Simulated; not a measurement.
**AlCd: one candidate structure**

Where does AlCd go from the start given, FeB type (Pnma, No. 62)?

Program: an electronic-structure code. Level of theory: DFT PBE, scalar-relativistic, plane waves, PAW. These are calculated values, not measurements.

## (1) The structure to begin with

Symmetry: Pnma, No. 62, orthorhombic system. Conventional cell: a = 7.440 Å, b = 3.989 Å, c = 5.487 Å, α = 90.00°, β = 90.00°, γ = 90.00°. Al (site symmetry m) has 7 Cd at 2.87 to 3.02 Å as nearest neighbours. Around Cd (site symmetry m) lie 2 Cd at 2.39 Å.

As a file:

```
CELL_PARAMETERS angstrom
7.43986 0.00000 0.00000
0.00000 3.98869 0.00000
0.00000 0.00000 5.48749
ATOMIC_POSITIONS crystal
Al 0.18000 0.25000 0.12500
Al 0.82000 0.75000 0.87500
Al 0.32000 0.75000 0.62500
Al 0.68000 0.25000 0.37500
Cd 0.03600 0.25000 0.61000
Cd 0.96400 0.75000 0.39000
Cd 0.46400 0.75000 0.11000
Cd 0.53600 0.25000 0.89000
```

## (2) Quick check of gap, pressure and forces

Contents of input.yaml:

```yaml
crystal:
  lattice:
    - [7.4398639822, 0.0, 0.0]
    - [0.0, 3.9886877691, 0.0]
    - [0.0, 0.0, 5.4874920327]
  atoms:
    - { symbol: Al, position: [0.18, 0.25, 0.125] }
    - { symbol: Al, position: [0.82, 0.75, 0.875] }
    - { symbol: Al, position: [0.32, 0.75, 0.625] }
    - { symbol: Al, position: [0.68, 0.25, 0.375] }
    - { symbol: Cd, position: [0.036, 0.25, 0.61] }
    - { symbol: Cd, position: [0.964, 0.75, 0.39] }
    - { symbol: Cd, position: [0.464, 0.75, 0.11] }
    - { symbol: Cd, position: [0.536, 0.25, 0.89] }
basis:
  ecutwfc: 420
kpoints:
  mp_grid: { grid: [4, 4, 4] }
hamiltonian:
  xc: pbe
scf:
  occupations: { method: gaussian, width: 0.1 }
  lower_state_search: "off"
output:
  forces: true
  stress: true
  eigenvalues: true
```

On the command line:

```
$ dft run input.yaml --threads 1 --pin off --max-ram 2560MiB --backend cpu --events-out ev --progress --plain --runs-dir out
```

What it wrote, cut to the lines that bear on the results:

```text
Warning: RAYON_NUM_THREADS=1 ignored (pool sized by the plan → 1); use --threads N
[...]
Pseudopotentials: kind: paw
Pseudopotential: Al, paw, valence charge 3, recommended cutoff 420 eV (normal), Al.paw
Pseudopotential: Cd, paw, valence charge 20, recommended cutoff 420 eV (normal), Cd.paw
Functional definition: PBE
[...]
Crystal: 8 atoms, lattice volume = 162.843 Å³
Basis set: ecut = 420 eV, 3199 PW (Γ), exchange–correlation on 100×54×80 points (8 copies of the dense FFT grid, shifted against one another)
Bands: 56, of which v1, the nominal top of the filled ones, is band 46 counted from 1 (45 counted from 0)
Symmetry: 8 space group operations
Space group: Pnma (ITA 62), of the structure as read, at distance tolerance 5.5e-5 Å
[...]
Entropy (-TS):   -0.018657 eV (-2.332 meV/atom)
Fermi energy:    10.910869 eV
[...]
--- Forces (eV/Å), atoms counted from 1 ---
  atom   1  Al    -0.44740628    -0.00000000    -0.51902779
  atom   2  Al     0.44740628     0.00000000     0.51902779
  atom   3  Al     0.44740628    -0.00000000    -0.51902779
  atom   4  Al    -0.44740628     0.00000000     0.51902779
  atom   5  Cd     1.59739027     0.00000000     4.07420651
  atom   6  Cd    -1.59739027    -0.00000000    -4.07420651
  atom   7  Cd    -1.59739027     0.00000000     4.07420651
  atom   8  Cd     1.59739027    -0.00000000    -4.07420651
[...]
--- Stress (GPa, compression-positive) ---
        3.447134      -0.000000       0.000000
       -0.000000      25.471882       0.000000
        0.000000       0.000000       7.312082
  P = ⅓ Tr σ = 12.0770 GPa (120.770 kbar)
--- Band table (eV; the first three rows and the last of 27) ---
[...]
```

Run time: 26 s. Hardware: 1 thread of AMD EPYC 7R43 (Zen 3), shared host; peak memory 0.53 GiB.

Read-out: pressure 12.1 GPa, largest force 4.38 eV/Å, gap on this mesh none (metal). With stress or forces this large, a rough relaxation on a coarse mesh goes ahead of the careful one.

[end of part 1 of 3]
